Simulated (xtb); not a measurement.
**C2H4ClNSi (SMILES NC1=C[SiH]1Cl) at 3 levels**

Aim: a comparison of 3 runs (GFN-FF, GFN0-xTB, GFN1-xTB) of C2H4ClNSi. 

Program for the calculation: xtb 6.7.1.

2 further runs of the same task are left out: 2 set aside as unsound or not needed.

## 1. The structure to begin with

C2H4ClNSi has 9 atoms, charge 0, and is taken as a singlet. As SMILES, `NC1=C[SiH]1Cl`. Geometry: optimised at GFN2-xTB. This is one conformer, not always the lowest.

Bond lengths: N1–C2 1.350 Å, C2–C3 1.360 Å, C2–Si4 1.866 Å, C3–Si4 1.840 Å, Si4–Cl5 2.031 Å, N1–H6 1.007 Å, N1–H7 1.010 Å, C3–H8 1.074 Å, Si4–H9 1.448 Å. Some angles: N1–C2–C3 137.2°, N1–C2–Si4 155.1°, C3–C2–Si4 67.4°, C2–C3–Si4 69.5°, C2–Si4–C3 43.0°, C2–Si4–Cl5 120.4°, C3–Si4–Cl5 122.0°, C2–N1–H6 118.6°, C2–N1–H7 118.2°, C2–C3–H8 136.4°.

## 2. Energy and forces at GFN-FF (run 1)

Input file .CHRG:

```
0
```

Input file .UHF:

```
0
```

Input file struc.xyz:

```xyz
9

N      0.32231000     0.71525200     1.54709300
C      0.02908400     0.08062700     0.39221300
C     -0.96859900    -0.70887100    -0.08777000
Si     0.37222400    -0.53531700    -1.33559600
Cl     0.20950000     0.71931300    -2.92419600
H      1.03890000     1.42229500     1.54073000
H     -0.42005400     0.85053600     2.21860800
H     -1.90249500    -1.09142700     0.27850800
H      1.40743000    -1.49870800    -1.64668900
```

Command:

```
$ xtb --gff --grad --parallel 1 -- struc.xyz > run.log
```

The log of the run:

```text
* xtb version 6.7.1
[...]
         ::                     SUMMARY                     ::
         :::::::::::::::::::::::::::::::::::::::::::::::::::::
         :: total energy              -1.423455397895 Eh    ::
         :: gradient norm              0.072560435959 Eh/a0 ::
         ::.................................................::
         :: bond energy               -1.523091117908 Eh    ::
         :: angle energy               0.064873042671 Eh    ::
         :: torsion energy             0.002453252739 Eh    ::
         :: repulsion energy           0.064881323728 Eh    ::
         :: electrostat energy        -0.028219491819 Eh    ::
         :: dispersion energy         -0.004546046856 Eh    ::
         :: HB energy                 -0.000000370273 Eh    ::
         :: XB energy                  0.000000000000 Eh    ::
         :: bonded atm energy          0.000194009822 Eh    ::
         :: external energy            0.000000000000 Eh    ::
         :: add. restraining           0.000000000000 Eh    ::
         :: total charge               0.000000000000 e     ::
[...]
molecular dipole:
                 x           y           z       tot (Debye)
 q only:       -0.073      -0.294       0.719       1.983
           -------------------------------------------------
          | TOTAL ENERGY               -1.423455397895 Eh   |
          | GRADIENT NORM               0.072560435959 Eh/α |
           -------------------------------------------------
########################################################################
[WARNING] Runtime exception occurred
-1- gfnff_setup: Could not read topology file.
########################################################################
[...]
```

Standard error:

```text
normal termination of xtb
```

Wall time 0.026 s (1 thread of Intel Xeon 6975P-C (Granite Rapids), shared host).

## 3. Energy and gradient at GFN0-xTB (run 2)

Input file struc.xyz:

```xyz
9

N      0.322310     0.715252     1.547093
C      0.029084     0.080627     0.392213
C     -0.968599    -0.708871    -0.087770
Si     0.372224    -0.535317    -1.335596
Cl     0.209500     0.719313    -2.924196
H      1.038900     1.422295     1.540730
H     -0.420054     0.850536     2.218608
H     -1.902495    -1.091427     0.278508
H      1.407430    -1.498708    -1.646689
```

Command:

```
$ xtb struc.xyz --grad --gfn0 --parallel 1 | tee struc.out
```

The log of the run:

```text
* xtb version 6.7.1
[...]
[WARNING] Please study the warnings concerning your input carefully
-1- prog_main_parseArguments: The use of '--gfn0' is discouraged, please use '--gfn 0' next time
########################################################################
[...]
          :  # basis functions                  40          :
[...]
          :  # electrons                        28          :
[...]
 Zeroth order Hamiltonian       ...        0 min,  0.000 sec ( 10.966%)
[...]
         ::                     SUMMARY                     ::
         :::::::::::::::::::::::::::::::::::::::::::::::::::::
         :: total energy             -15.404834669238 Eh    ::
         :: gradient norm              0.030199225164 Eh/a0 ::
         :: HOMO-LUMO gap              3.696222499664 eV    ::
         ::.................................................::
         :: H0 energy                -15.444137923329 Eh    ::
         :: repulsion energy           0.180701212431 Eh    ::
         :: electrostat energy        -0.126899022209 Eh    ::
         :: -> Gsolv                   0.000000000000 Eh    ::
         ::    -> Gsasa                0.000000000000 Eh    ::
         ::    -> Gshift               0.000000000000 Eh    ::
         :: dispersion energy         -0.002518781231 Eh    ::
         :: short-range corr.         -0.011980154900 Eh    ::
         :: add. restraining           0.000000000000 Eh    ::
         :: total charge               0.000000000000 e     ::
         :::::::::::::::::::::::::::::::::::::::::::::::::::::
[...]
        14        2.0000           -0.3949768             -10.7479 (HOMO)
        15                         -0.2591431              -7.0516 (LUMO)
[...]
     #   Z          covCN         q      C6AA      α(0)
     1   7 N        2.631    -1.130    57.732    11.375
     2   6 C        2.770     0.305    23.067     7.841
     3   6 C        2.789    -0.404    42.089    10.593
     4  14 Si       3.487     0.530   139.592    22.099
     5  17 Cl       0.804    -0.285   106.079    15.743
     6   1 H        0.860     0.413     0.457     1.058
     7   1 H        0.860     0.424     0.438     1.036
     8   1 H        0.926     0.207     1.062     1.611
     9   1 H        0.922    -0.061     4.371     3.270
[...]
          | TOTAL ENERGY              -15.404834669238 Eh   |
          | GRADIENT NORM               0.030199225164 Eh/α |
          | HOMO-LUMO GAP               3.696222499664 eV   |
           -------------------------------------------------
[...]
```

Standard error:

```text
normal termination of xtb
```

Run time: 0.034 s. Hardware: 1 thread of Intel Xeon 6975P-C (Granite Rapids), shared host.

## 4. Energy and gradient at GFN1-xTB (run 3)

Input file start.xyz:

```xyz
9
C2H4ClNSi
N      0.32231000     0.71525200     1.54709300
C      0.02908400     0.08062700     0.39221300
C     -0.96859900    -0.70887100    -0.08777000
Si     0.37222400    -0.53531700    -1.33559600
Cl     0.20950000     0.71931300    -2.92419600
H      1.03890000     1.42229500     1.54073000
H     -0.42005400     0.85053600     2.21860800
H     -1.90249500    -1.09142700     0.27850800
H      1.40743000    -1.49870800    -1.64668900
```

Command:

```
$ xtb start.xyz --grad --gfn 1 --chrg 0 --json | tee xtb.out
```

The log of the run:

```text
* xtb version 6.7.1
[...]
          :  # basis functions                  40          :
[...]
          :  # electrons                        28          :
[...]
          :  Hamiltonian                  GFN1-xTB          :
[...]
          :  net charge                          0          :
          :  unpaired electrons                  0          :
[...]
   *** convergence criteria satisfied after 10 iterations ***
[...]
         ::                     SUMMARY                     ::
         :::::::::::::::::::::::::::::::::::::::::::::::::::::
         :: total energy             -15.684460905815 Eh    ::
         :: gradient norm              0.058387993572 Eh/a0 ::
         :: HOMO-LUMO gap              4.292071508872 eV    ::
         ::.................................................::
         :: SCC energy               -15.852551421442 Eh    ::
         :: -> electrostatic           0.015119466893 Eh    ::
         :: repulsion energy           0.171491640698 Eh    ::
         :: dispersion energy         -0.003401125070 Eh    ::
         :: halogen bond corr.         0.000000000000 Eh    ::
         :: add. restraining           0.000000000000 Eh    ::
         :: total charge               0.000000000000 e     ::
         :::::::::::::::::::::::::::::::::::::::::::::::::::::
[...]
        14        2.0000           -0.3814456             -10.3797 (HOMO)
        15                         -0.2237149              -6.0876 (LUMO)
[...]
     #   Z sym  total        # sym  WBO       # sym  WBO       # sym  WBO
 ---------------------------------------------------------------------------
     1   7 N    3.211 --     2 C    1.173     6 H    0.929     7 H    0.926
                             3 C    0.137
     2   6 C    3.866 --     3 C    1.529     1 N    1.173     4 Si   1.086
     3   6 C    3.949 --     2 C    1.529     4 Si   1.231     8 H    0.967
                             1 N    0.137
     4  14 Si   4.703 --     5 Cl   1.391     3 C    1.231     2 C    1.086
                             9 H    0.910
     5  17 Cl   1.490 --     4 Si   1.391
     6   1 H    0.967 --     1 N    0.929
     7   1 H    0.960 --     1 N    0.926
     8   1 H    0.999 --     3 C    0.967
     9   1 H    0.997 --     4 Si   0.910
 ---------------------------------------------------------------------------
[...]
          | TOTAL ENERGY              -15.684460905815 Eh   |
          | GRADIENT NORM               0.058387993572 Eh/α |
          | HOMO-LUMO GAP               4.292071508872 eV   |
           -------------------------------------------------
[...]
```

Standard error:

```text
normal termination of xtb
```

Run time: 0.042 s. Hardware: 1 thread of Intel Xeon 6975P-C (Granite Rapids), shared host.

## 5. Overview of the runs

```csv
run,level,energy (Eh),dipole moment (D),dispersion energy (kJ/mol),largest force (eV/Å),wall time
1,GFN-FF,-1.423455,1.98,-11.94,2.804,0.026 s
2,GFN0-xTB,-15.404835,2.26,-6.61,0.952,0.034 s
3,GFN1-xTB,-15.684461,2.06,-8.93,2.026,0.042 s
```

## 6. Summary of results

```
                       quantity         value
            run 3: total energy  -15.68446 Eh
           run 3: dipole moment        2.06 D
             run 3: HOMO energy     -10.38 eV
             run 3: LUMO energy      -6.09 eV
           run 3: HOMO–LUMO gap       4.29 eV
       run 3: dispersion energy  -8.93 kJ/mol
run 3: largest force on an atom    2.026 eV/Å
```

In words: The dipole moment (its size) runs from 1.98 D (GFN-FF) to 2.26 D (GFN0-xTB). Force-field and semi-empirical energies have zeros of their own, so their totals don't compare. All runs together took 0.1 s, the longest 0.042 s.
